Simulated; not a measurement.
# Sn2Ge60P2 defect cell: relaxing cell and atoms, part 4 of 4

The task, for Sn2Ge60P2 defect cell: 4 runs in a chain (relaxing cell and atoms).

DFT PBEsol, scalar-relativistic, plane waves, PAW, and further levels as typed in the inputs.

**5. Relaxing cell and atoms**

Against the reference cell of the series, the lattice is replaced; atoms are rattled by 0.01 Å.

Input file input.yaml:

```yaml
crystal:
  lattice:
    - [11.3512698, 0.0, 0.0]
    - [0.0, 11.3512698, 0.0]
    - [0.0, 0.0, 11.3512698]
  atoms:
    - { symbol: Sn, position: [0.0003887032, 0.7497085171, 0.252141409] }
    - { symbol: Sn, position: [-0.0002220828, 9.65617e-05, 0.5013941005] }
    - { symbol: P, position: [0.6241990038, 0.1244787925, 0.1251652707] }
    - { symbol: P, position: [-0.0002906018, 0.2489492236, 0.7498195123] }
    - { symbol: Ge, position: [-0.0003161135, 0.0005316336, -0.00146661] }
    - { symbol: Ge, position: [-0.0006168288, 0.2510143279, 0.2516362319] }
    - { symbol: Ge, position: [0.2486687132, 0.000568084, 0.2491361249] }
    - { symbol: Ge, position: [0.2492451478, 0.2492319104, -0.000372212] }
    - { symbol: Ge, position: [0.1258778223, 0.1256276137, 0.1250521036] }
    - { symbol: Ge, position: [0.1246799381, 0.3750028973, 0.3749066797] }
    - { symbol: Ge, position: [0.3756986472, 0.1244436115, 0.3749945425] }
    - { symbol: Ge, position: [0.3749109636, 0.3749539187, 0.1252195505] }
    - { symbol: Ge, position: [0.2501741304, 0.0011759465, 0.7499234662] }
    - { symbol: Ge, position: [0.2513756455, 0.2497305561, 0.4995791383] }
    - { symbol: Ge, position: [0.1250887462, 0.1253131266, 0.6252375174] }
    - { symbol: Ge, position: [0.1261381664, 0.3760037141, 0.8754355816] }
    - { symbol: Ge, position: [0.3747037016, 0.1249113629, 0.8762451453] }
    - { symbol: Ge, position: [0.3751949157, 0.373845263, 0.6243925215] }
    - { symbol: Ge, position: [-0.0005087653, 0.5010150448, -9.4407e-05] }
    - { symbol: Ge, position: [0.2519910607, 0.5005784546, 0.2501099497] }
    - { symbol: Ge, position: [0.2496161628, 0.7508564498, -0.0002120566] }
    - { symbol: Ge, position: [0.1242739813, 0.6255005015, 0.1250112396] }
    - { symbol: Ge, position: [0.1260475134, 0.8749351673, 0.372480733] }
    - { symbol: Ge, position: [0.3756953992, 0.6233457878, 0.3763555806] }
    - { symbol: Ge, position: [0.3766045471, 0.874623803, 0.1239739457] }
    - { symbol: Ge, position: [-0.0012307645, 0.5007687727, 0.4998219422] }
    - { symbol: Ge, position: [-0.0005271304, 0.7497855573, 0.7518398952] }
    - { symbol: Ge, position: [0.2503056216, 0.5006569547, 0.7506844235] }
    - { symbol: Ge, position: [0.250897187, 0.7509350068, 0.4993741084] }
    - { symbol: Ge, position: [0.1248104284, 0.6243298016, 0.6243734946] }
    - { symbol: Ge, position: [0.1260056212, 0.8745579741, 0.8749302709] }
    - { symbol: Ge, position: [0.3743896486, 0.6244772367, 0.8756944051] }
    - { symbol: Ge, position: [0.3746075946, 0.874575272, 0.6254348039] }
    - { symbol: Ge, position: [0.5004409087, 0.0006980916, 0.0001504364] }
    - { symbol: Ge, position: [0.4984550267, 0.2505552652, 0.2504390075] }
    - { symbol: Ge, position: [0.7508969372, -0.0007457039, 0.2522207274] }
    - { symbol: Ge, position: [0.7489143187, 0.2506404158, 4.04847e-05] }
    - { symbol: Ge, position: [0.6245708563, 0.3757189789, 0.3747520717] }
    - { symbol: Ge, position: [0.8729424136, 0.1239716759, 0.3754031779] }
    - { symbol: Ge, position: [0.8769715553, 0.3736950718, 0.1249850719] }
    - { symbol: Ge, position: [0.5012780364, 0.0005346277, 0.4996690935] }
    - { symbol: Ge, position: [0.4987473432, 0.2484308793, 0.7493411259] }
    - { symbol: Ge, position: [0.7496754464, -0.0019813802, 0.7485079422] }
    - { symbol: Ge, position: [0.7502675018, 0.2496396946, 0.4993350254] }
    - { symbol: Ge, position: [0.6246409924, 0.1242841111, 0.6258171035] }
    - { symbol: Ge, position: [0.6264447318, 0.3768267697, 0.8756253026] }
    - { symbol: Ge, position: [0.8756582106, 0.1262889267, 0.8765315016] }
    - { symbol: Ge, position: [0.876290785, 0.3760679716, 0.6244408974] }
    - { symbol: Ge, position: [0.4985907317, 0.5007727354, -8.26625e-05] }
    - { symbol: Ge, position: [0.4999509561, 0.7492164571, 0.2488539155] }
    - { symbol: Ge, position: [0.7512352509, 0.5004097348, 0.2490617502] }
    - { symbol: Ge, position: [0.7503439444, 0.7502692211, 0.0004597279] }
    - { symbol: Ge, position: [0.6269674194, 0.6249694289, 0.1238727048] }
    - { symbol: Ge, position: [0.6250321926, 0.8744305865, 0.3754832656] }
    - { symbol: Ge, position: [0.8751854792, 0.6253052537, 0.3745004513] }
    - { symbol: Ge, position: [0.8753644339, 0.8745504855, 0.1254556841] }
    - { symbol: Ge, position: [0.4997348269, 0.4990147301, 0.5004391787] }
    - { symbol: Ge, position: [0.4993779605, 0.7512719996, 0.7503902262] }
    - { symbol: Ge, position: [0.750412029, 0.5000892806, 0.7499477134] }
    - { symbol: Ge, position: [0.7478974178, 0.7510766818, 0.4992829771] }
    - { symbol: Ge, position: [0.6258424272, 0.6244374986, 0.6248739115] }
    - { symbol: Ge, position: [0.624802498, 0.8740851286, 0.8748487314] }
    - { symbol: Ge, position: [0.8754196413, 0.624635126, 0.8738863948] }
    - { symbol: Ge, position: [0.8744950208, 0.8752200787, 0.6260106377] }
scf:
  occupations: { method: gaussian, width: 0.05 }
output:
  forces: true
  stress: false
  eigenvalues: true
hamiltonian:
  xc: r2scan
relax:
  f_tol: 0.01
  max_steps: 80
  cell: { stress_tol: 0.03, fix: [a, b, angles] }
kpoints:
  mp_grid: { grid: [2, 2, 2] }
```

The run is started by

```
$ dft run input.yaml --threads 8 --pin off --max-ram 24576MiB --backend cpu --events-out ev --progress --plain --runs-dir out
```

Output:

```text
Warning: RAYON_NUM_THREADS=8 ignored (pool sized by the plan → 8); use --threads N
[... 11 set-up lines as earlier in the session ...]
Crystal: 64 atoms, lattice volume = 1462.626 Å³
Basis set: ecut = 500 eV, 37193 PW (Γ), exchange–correlation on 360×360×360 points (64 copies of the dense FFT grid, shifted against one another)
Bands: 527, of which v1, the nominal top of the filled ones, is band 439 counted from 1 (438 counted from 0)
[... 2 set-up lines as earlier in the session ...]
k-points: 8
[... 13 set-up lines as earlier in the session ...]
SCF iter   1: F=—  HF=-271766.738096 eV  |F-HF|=—  |Δ(HF+E_count)|=         —  Δρ=6.06e-3  dr2=2.27e-1  dr2_τ=1.49e-1  ethr=1.77e-3  ⟨swp⟩=6.8  Hψ=15588  notcnv=0  defer=30
preconditioner: auto → LDOS  [metal: Δε(μ)=0.020 eV  Ē_g=23.045 eV  σ=0.050 eV  W_gap=0.22  n_scr=388 (ndim 8)  ℏωp=28.8 eV  f_vac=0.070  D(μ)=9.92/eV (n_scr^D=32)  β→1.0]
SCF iter   2: F=—  HF=-271767.407534 eV  |F-HF|=—  |Δ(HF+E_count)|=   6.69e-1  Δρ=5.40e-3  dr2=2.56e-1  dr2_τ=3.46e-3  ethr=2.58e-5  ⟨swp⟩=3.0  Hψ=8954  notcnv=0  defer=645
SCF iter   3: F=—  HF=-271767.005635 eV  |F-HF|=—  |Δ(HF+E_count)|=   4.02e-1  Δρ=2.62e-4  dr2=1.05e-3  dr2_τ=2.90e-5  ethr=2.58e-5  ⟨swp⟩=2.0  Hψ=7142  notcnv=0  defer=645
SCF iter   4: F=—  HF=-271767.005979 eV  |F-HF|=—  |Δ(HF+E_count)|=   3.44e-4  Δρ=1.19e-4  dr2=3.44e-4  dr2_τ=2.14e-6  ethr=1.20e-7  ⟨swp⟩=3.0  Hψ=7415  notcnv=0  defer=645
SCF iter   5: F=—  HF=-271767.005848 eV  |F-HF|=—  |Δ(HF+E_count)|=   1.31e-4  Δρ=3.05e-5  dr2=3.04e-5  dr2_τ=2.41e-7  ethr=3.92e-8  ⟨swp⟩=2.0  Hψ=7088  notcnv=0  defer=645
SCF iter   6: F=—  HF=-271767.005999 eV  |F-HF|=—  |Δ(HF+E_count)|=   1.51e-4  Δρ=9.96e-6  dr2=2.77e-6  dr2_τ=2.73e-8  ethr=3.46e-9  ⟨swp⟩=2.4  Hψ=7590  notcnv=0  defer=645
SCF iter   7: F=—  HF=-271767.005999 eV  |F-HF|=—  |Δ(HF+E_count)|=   3.51e-7  Δρ=3.25e-6  dr2=3.01e-7  dr2_τ=2.73e-9  ethr=3.15e-10  ⟨swp⟩=2.9  Hψ=7208  notcnv=0  defer=645
SCF iter   8: F=-271767.005999 eV  HF=-271767.005999 eV  |F-HF|=4.54e-8  |Δ(HF+E_count)|=   1.36e-7  Δρ=1.46e-6  dr2=8.23e-8  dr2_τ=9.08e-10  ethr=1.14e-11  ⟨swp⟩=12.4  Hψ=23115  notcnv=0
SCF 1 converged in 8 iterations: F = -271767.005999 eV  dr2 = 8.23e-8
relax step   1: F+E_penalty+E_count = -271767.00599901 eV  Δ(F+E_penalty+E_count) = +0.000e0 eV  max|allowed force component| = 1.879e0 eV/Å  Δτ_max = 0.0000 Å  P = +1.608 GPa  Ω = 1462.626 Å³  fix = [a, b, alpha, beta, gamma]  reactions: a +1.635, b +1.506 GPa; alpha +0.132, beta -0.071, gamma -0.032 GPa/rad  (8 SCF iters, dr2 threshold 1.00e-7 eV, accepted)
[... 14 lines left out ...]
relax step   2: F+E_penalty+E_count = -271768.11875289 eV  Δ(F+E_penalty+E_count) = -1.113e0 eV  max|allowed force component| = 3.289e-1 eV/Å  Δτ_max = 0.1957 Å  P = +0.122 GPa  Ω = 1484.982 Å³  energy of the carried Pulay correction = -6.599e-3 eV  fix = [a, b, alpha, beta, gamma]  reactions: a +0.560, b +0.305 GPa; alpha +0.026, beta +0.111, gamma -0.030 GPa/rad  (7 SCF iters, dr2 threshold 6.40e-6 eV, accepted)
[... 23 lines left out ...]
relax step   4: F+E_penalty+E_count = -271768.20882924 eV  Δ(F+E_penalty+E_count) = -1.888e-2 eV  max|allowed force component| = 1.345e-2 eV/Å  Δτ_max = 0.0204 Å  P = +0.427 GPa  Ω = 1479.239 Å³  energy of the carried Pulay correction = -4.914e-3 eV  fix = [a, b, alpha, beta, gamma]  reactions: a +0.777, b +0.509 GPa; alpha +0.018, beta +0.138, gamma -0.012 GPa/rad  (6 SCF iters, dr2 threshold 1.58e-6 eV, accepted)
[... 21 lines left out ...]
relax step   6: F+E_penalty+E_count = -271768.21399311 eV  Δ(F+E_penalty+E_count) = -4.983e-3 eV  max|allowed force component| = 3.380e-3 eV/Å  Δτ_max = 0.0000 Å  P = +0.432 GPa  Ω = 1479.179 Å³  fix = [a, b, alpha, beta, gamma]  reactions: a +0.781, b +0.513 GPa; alpha +0.017, beta +0.139, gamma -0.012 GPa/rad  stress off target by 3.69e-3 GPa on what of the cell is left free  SCF on the basis re-selected at this cell (its energy is not comparable with the rows above)  (6 SCF iters)
[... 1 line left out ...]
SCF converged after 6 iterations
Free energy (F): -271768.213993 eV
Harris-Foulkes:  -271768.213993 eV  (|F-HF|=5.82e-11)
Internal energy: -271768.204180 eV  (E = F + TS)
E sigma→0 (E₀):  -271768.209086 eV
Entropy (-TS):   -0.009814 eV (-0.153 meV/atom)
Fermi energy:    8.835992 eV
--- Per-component energies (eV) ---
  E_band       = -9899.167333
  E_kinetic    = 7170.991806
  E_local      = -152515.044359  (includes V_loc(G=0)·N_el)
  E_nonlocal   = 25189.478146
  E_hartree    = 67341.072488
  E_xc         = -5010.225658
  E_vxc        = -4411.827676  (∫ρ·V_xc dr)
  E_paw        = -131508.301356  (= ΣΔE_a)
  E_vpaw       = -20263.462990  (= ΣTr[D̂ρ^β])
  E_aug_tail   = 0.000937  (compensation charges beyond the density's cutoff)
  E_vtau       = 248.551647  (kinetic-family band-sum trace: ∫τ·v_τ [+ j·A + Jᵃ·Aᵃ] dr)
  E_ewald      = -82372.319193
  E_core_change = -63.856990  (= ΣΔE_core)
  E_smearing   = -0.009814  (= −TS)
  E_closure    = -0.000000  (closes the sum)
  Σ components = -271768.213993   (vs F -271768.213993, Δ=0.00e0)
--- Forces (eV/Å), atoms counted from 1 ---
  atom   1  Sn    -0.00149338     0.00061968     0.00054747
  atom   2  Sn    -0.00093433     0.00007650    -0.00052796
  atom   3  P     -0.00087084    -0.00038003     0.00322732
  atom   4  P      0.00337167     0.00089897    -0.00048634
  atom   5  Ge     0.00118236     0.00047587    -0.00015652
  atom   6  Ge     0.00000521     0.00015155    -0.00134125
  atom   7  Ge     0.00133749     0.00056600    -0.00023734
  atom   8  Ge     0.00136890    -0.00080314     0.00084791
  atom   9  Ge    -0.00053665     0.00007975    -0.00004803
  atom  10  Ge     0.00105350    -0.00022069     0.00127975
  atom  11  Ge     0.00038943     0.00116046     0.00019708
  atom  12  Ge    -0.00187514     0.00102171    -0.00232662
  atom  13  Ge     0.00017994    -0.00118650     0.00066548
  atom  14  Ge     0.00015902    -0.00101131    -0.00114936
  atom  15  Ge    -0.00253650     0.00009854     0.00013625
  atom  16  Ge    -0.00073066    -0.00245049    -0.00172039
  atom  17  Ge     0.00059118     0.00081402    -0.00039354
  atom  18  Ge    -0.00099164     0.00211247     0.00040922
  atom  19  Ge    -0.00038033    -0.00059786    -0.00103021
  atom  20  Ge    -0.00045131    -0.00006039     0.00093294
  atom  21  Ge     0.00044095    -0.00118111     0.00085279
  atom  22  Ge    -0.00112186     0.00172935     0.00174776
  atom  23  Ge    -0.00145720    -0.00048284     0.00125084
  atom  24  Ge     0.00018922     0.00042746    -0.00281306
  atom  25  Ge    -0.00138631     0.00014469    -0.00034459
  atom  26  Ge     0.00011065    -0.00053102    -0.00063414
  atom  27  Ge     0.00001103     0.00112069    -0.00116695
  atom  28  Ge     0.00017130     0.00064118     0.00028326
  atom  29  Ge     0.00025847    -0.00163560     0.00038704
  atom  30  Ge     0.00010190    -0.00053499     0.00059782
  atom  31  Ge     0.00040053     0.00022715     0.00049299
  atom  32  Ge    -0.00021439     0.00040543    -0.00004320
  atom  33  Ge    -0.00035798     0.00166275     0.00016808
  atom  34  Ge    -0.00066949    -0.00122779    -0.00058397
  atom  35  Ge     0.00231236    -0.00182710    -0.00151751
  atom  36  Ge    -0.00331522     0.00070424    -0.00059048
  atom  37  Ge     0.00224957    -0.00019242     0.00006260
  atom  38  Ge     0.00103840    -0.00049094     0.00097909
  atom  39  Ge     0.00337987    -0.00067947     0.00137336
  atom  40  Ge    -0.00213681     0.00129245    -0.00030776
  atom  41  Ge    -0.00115242    -0.00138630     0.00038081
  atom  42  Ge     0.00054326     0.00119987    -0.00049301
  atom  43  Ge    -0.00043760     0.00030069     0.00186659
  atom  44  Ge    -0.00019894    -0.00027659     0.00028047
  atom  45  Ge     0.00067325    -0.00020584    -0.00091092
  atom  46  Ge    -0.00045789    -0.00130403    -0.00005280
  atom  47  Ge    -0.00176358    -0.00080214     0.00160427
  atom  48  Ge    -0.00213028     0.00148144    -0.00073047
  atom  49  Ge     0.00028428    -0.00034475     0.00031825
  atom  50  Ge     0.00017074     0.00097496     0.00023403
  atom  51  Ge    -0.00006210    -0.00021542     0.00020570
  atom  52  Ge     0.00136183    -0.00199644    -0.00042864
  atom  53  Ge    -0.00042102    -0.00013512     0.00058815
  atom  54  Ge     0.00008899    -0.00096152     0.00087185
  atom  55  Ge     0.00249655     0.00321588    -0.00156831
  atom  56  Ge     0.00116727    -0.00100625     0.00157525
  atom  57  Ge    -0.00026553     0.00009471    -0.00150128
  atom  58  Ge    -0.00013794     0.00022693    -0.00106057
  atom  59  Ge     0.00039921     0.00037763     0.00014110
  atom  60  Ge     0.00000075    -0.00164231     0.00115017
  atom  61  Ge    -0.00064911    -0.00044560     0.00010353
  atom  62  Ge     0.00128011    -0.00010359     0.00072080
  atom  63  Ge    -0.00090883    -0.00016848    -0.00052548
  atom  64  Ge     0.00127648     0.00218297    -0.00179265
  max |Σ_I F_I| component: 3.35e-6 eV/Å
--- Stress (GPa, compression-positive) ---
        0.780625       0.011753      -0.139180
        0.011753       0.512744      -0.016815
       -0.139180      -0.016815       0.003693
  P = ⅓ Tr σ = 0.4324 GPa (4.324 kbar)
--- Band table (eV; the first three rows and the last of 8) ---
[... 4 lines left out ...]
--- Relaxed structure (5 steps of the walk, 5 accepted, 1 SCFs on fresh bases) ---
  F+E_penalty+E_count = -271768.21399311 eV   max|allowed force component| = 3.380e-3 eV/Å   (the final SCF, on the basis selected at the relaxed cell)
  cell:  # Å, volume = 1479.1790 Å³
    - [11.3512698, -1.4580141855376742e-211, -3.2879597796616985e-112]
    - [-1.4580141855376742e-211, 11.3512698, 2.555648263312132e-115]
    - [-3.2879597796616985e-112, 2.555648263312132e-115, 11.479734072862522]
  atoms:
    - { symbol: Sn, position: [-0.001110160330464134, 0.7490695331512949, 0.248199283434259] }
    - { symbol: Sn, position: [-0.002268320510271475, 0.0021901535912059165, 0.5014352208430436] }
    - { symbol: P, position: [0.6222808587665891, 0.12680218443189187, 0.1240919903951039] }
    - { symbol: P, position: [0.001049001370233171, 0.2518105695919061, 0.7521182333684285] }
    - { symbol: Ge, position: [0.0021777193438232115, 0.0028699203379355357, -0.0030995157567291418] }
    - { symbol: Ge, position: [0.0004519032076824575, 0.2521876685984321, 0.2481703784122454] }
    - { symbol: Ge, position: [0.2540435490947251, 0.001727373748928265, 0.24853908892011403] }
    - { symbol: Ge, position: [0.24907602085678712, 0.24861237960587892, -0.0004905677125732608] }
    - { symbol: Ge, position: [0.1251930049611405, 0.12487565564265836, 0.12571724665743503] }
    - { symbol: Ge, position: [0.1254744757692937, 0.3752249758556268, 0.3746430709602395] }
    - { symbol: Ge, position: [0.3760046633492317, 0.12442226145137851, 0.37558224699391485] }
    - { symbol: Ge, position: [0.3764042920308266, 0.3732941988840762, 0.1232860902405058] }
    - { symbol: Ge, position: [0.2520398571848685, 0.0007671572681722281, 0.7540777742027309] }
    - { symbol: Ge, position: [0.25220800922960773, 0.25360557901520303, 0.5002065243544802] }
    - { symbol: Ge, position: [0.13014275550534232, 0.13468413617010036, 0.6334065610022198] }
    - { symbol: Ge, position: [0.12362070099695711, 0.37331059792294774, 0.8729122001657628] }
    - { symbol: Ge, position: [0.37734535777818645, 0.1264762235489263, 0.8770288458401141] }
    - { symbol: Ge, position: [0.3765194089009796, 0.3763083928344361, 0.6245760234375191] }
    - { symbol: Ge, position: [-0.0022197814040598837, 0.49628596866601316, -0.003024360594839683] }
    - { symbol: Ge, position: [0.2529171670649517, 0.4974325491644908, 0.24978221622437813] }
    - { symbol: Ge, position: [0.2527213012559219, 0.75007537979311, -0.0021034404404883813] }
    - { symbol: Ge, position: [0.13156875367310308, 0.616591817337909, 0.11683120115289351] }
    - { symbol: Ge, position: [0.13873456268880338, 0.8754636791100873, 0.37569334482945244] }
    - { symbol: Ge, position: [0.3760929216432981, 0.6237233889219219, 0.3751321464831382] }
    - { symbol: Ge, position: [0.37685862485857347, 0.8751819974023815, 0.1258136377738888] }
    - { symbol: Ge, position: [0.0019080234317329075, 0.4975031405908986, 0.5027392970691995] }
    - { symbol: Ge, position: [7.871798260185817e-5, 0.7477811794992422, 0.7519289127882935] }
    - { symbol: Ge, position: [0.24966143704667978, 0.4995963610853003, 0.7480882490210451] }
    - { symbol: Ge, position: [0.2544743044429502, 0.7482622228437787, 0.5018630545148882] }
    - { symbol: Ge, position: [0.1252763480131699, 0.625750467028183, 0.624840445059053] }
    - { symbol: Ge, position: [0.12537188997869927, 0.874230326418899, 0.8749878522326743] }
    - { symbol: Ge, position: [0.3753780012289659, 0.6245300777354872, 0.8741495345407577] }
    - { symbol: Ge, position: [0.3755062046533934, 0.875480556303928, 0.626123543544493] }
    - { symbol: Ge, position: [0.5019060880845456, 0.001423372678777784, 0.0021595659685726518] }
    - { symbol: Ge, position: [0.500769249667196, 0.24796494484752524, 0.24960452849501527] }
    - { symbol: Ge, position: [0.7432242690833998, 0.004177253010778711, 0.24536513817738878] }
    - { symbol: Ge, position: [0.7490504354163957, 0.24953819784804465, 0.0008460098547099459] }
    - { symbol: Ge, position: [0.6247244490351357, 0.37457447326679516, 0.37520093472384036] }
    - { symbol: Ge, position: [0.8671947622688997, 0.13295663110858674, 0.36659719094962345] }
    - { symbol: Ge, position: [0.8740172603723477, 0.37544477508485247, 0.12616233201890026] }
    - { symbol: Ge, position: [0.49976139503992, -0.0003284396025396464, 0.5005548228572461] }
    - { symbol: Ge, position: [0.5001570473500685, 0.25020306815913584, 0.7494538716353465] }
    - { symbol: Ge, position: [0.7492602688455057, 0.00046108150783322714, 0.7497087422407845] }
    - { symbol: Ge, position: [0.7488695351079222, 0.25072301945311454, 0.5009379946789705] }
    - { symbol: Ge, position: [0.6246104352899986, 0.1247410650147713, 0.6246365935130854] }
    - { symbol: Ge, position: [0.6233171473133025, 0.3744865386162434, 0.8760019444246617] }
    - { symbol: Ge, position: [0.876583152167147, 0.12701811983252162, 0.8728142648397791] }
    - { symbol: Ge, position: [0.8775301723492704, 0.37247175639326635, 0.6278868896004257] }
    - { symbol: Ge, position: [0.4999974486220153, 0.5007304753625993, 0.0001973887285139977] }
    - { symbol: Ge, position: [0.49997651667958504, 0.7492039218881041, 0.2503475777345204] }
    - { symbol: Ge, position: [0.7479378382836012, 0.49886983636925947, 0.250844860954466] }
    - { symbol: Ge, position: [0.7480288380669347, 0.7499292801686253, -0.0018779080081138652] }
    - { symbol: Ge, position: [0.6250977004587163, 0.6253247345849002, 0.12541716278855186] }
    - { symbol: Ge, position: [0.623120988614131, 0.8754858001222878, 0.37445569769892123] }
    - { symbol: Ge, position: [0.8684624359465747, 0.6177957224150158, 0.3828709732142167] }
    - { symbol: Ge, position: [0.8673373953719173, 0.8839072502516697, 0.11582983660654057] }
    - { symbol: Ge, position: [0.49997767647576685, 0.49954325667747296, 0.49942802138087045] }
    - { symbol: Ge, position: [0.4997974280045624, 0.7506389786689341, 0.7508000053199558] }
    - { symbol: Ge, position: [0.7510092740159611, 0.49846326441115113, 0.7523912580607899] }
    - { symbol: Ge, position: [0.7457107352946388, 0.7478818008920536, 0.5017793759033046] }
    - { symbol: Ge, position: [0.6233085095784116, 0.6230156909221805, 0.6261628045495928] }
    - { symbol: Ge, position: [0.6253014180831801, 0.8764682017461786, 0.8757193454715096] }
    - { symbol: Ge, position: [0.8751176618487171, 0.624466190907384, 0.8760288306164359] }
    - { symbol: Ge, position: [0.868584910799907, 0.8672003325398442, 0.6311895950439319] }
```

Run time: 11 min. Hardware: 8 threads of Intel Xeon Platinum 8488C (Sapphire Rapids), shared host; peak memory 18 GiB.

Relaxation path:

```
step  E - E(step 1) (eV/cell)  largest force component (eV/Å)  pressure (GPa)  volume (Å³)
   1                   0.0000                          1.8790            1.61      1462.63
   2                  -1.1128                          0.3289            0.12      1484.98
   3                  -1.1840                          0.1592            0.58      1476.32
   4                  -1.2028                          0.0135            0.43      1479.24
   5                  -1.2030                          0.0034            0.43      1479.18
   6                  -1.2080                          0.0034            0.43      1479.18
```

Step 1 is the start. Step 6 repeats the geometry before it on a plane-wave basis chosen anew for that cell, so its energy need not be comparable with the rows above.

|  | before | after | change |
| --- | --- | --- | --- |
| a (Å) | 11.351 | 11.351 | 0.0 % |
| b (Å) | 11.351 | 11.351 | 0.0 % |
| c (Å) | 11.351 | 11.480 | +1.1 % |
| volume (Å³/atom) | 22.85 | 23.11 | +1.1 % |
| shortest distance (Å) | 2.425 | 2.400 | -1.0 % |
| space group (0.01 Å) | P1 | P1 | same |

**6. Results**

The summary covers parts 1 to 4.

```
step   level  energy above the lowest (eV)  gap on the mesh (eV)     time
   2  PBEsol                         0.000                  0.00    8 min
   3  PBEsol                         0.022                  0.00  7.8 min
   4  r2SCAN                         0.000                  0.00   12 min
   5  r2SCAN                         0.032                  0.00   11 min
```

Energies compare only among runs of one formula, size, charge, level and basis; each such set counts from its lowest member.

What this shows: The rows set the runs side by side; convergence of the settings was not tested in this session.
